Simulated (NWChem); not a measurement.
bromotrifluoromethane (CBrF₃)

```xyz
5

F      1.2957    -0.5533     1.0725
C      0.8140     0.0419     0.0000
F      1.2957    -0.5533    -1.0725
F      1.2001     1.3019     0.0000
Br    -1.1145    -0.0574     0.0000
```
Charge 0, spin multiplicity 1.

The numbers come from NWChem runs, not from measurements. All single points use one geometry, from PBE0/def2-SVP, a minimum by its harmonic frequencies.

Symmetry labels belong to the abelian group Cs used in the runs, with the axes of the coordinates shown; states degenerate in a higher group split over its labels.

The Hamiltonian is non-relativistic.

Problem. List the lowest 6 singlet excitations that TD-PBE/def2-SVP gives, with oscillator strengths.

Solution. 
```tsv
state	symmetry	energy (eV)	wavelength (nm)	f
1	a'	6.49	191	0.000
2	a"	6.49	191	0.000
3	a"	8.60	144	0.000
4	a'	9.25	134	0.176
5	a'	9.46	131	0.005
6	a"	9.46	131	0.005
```
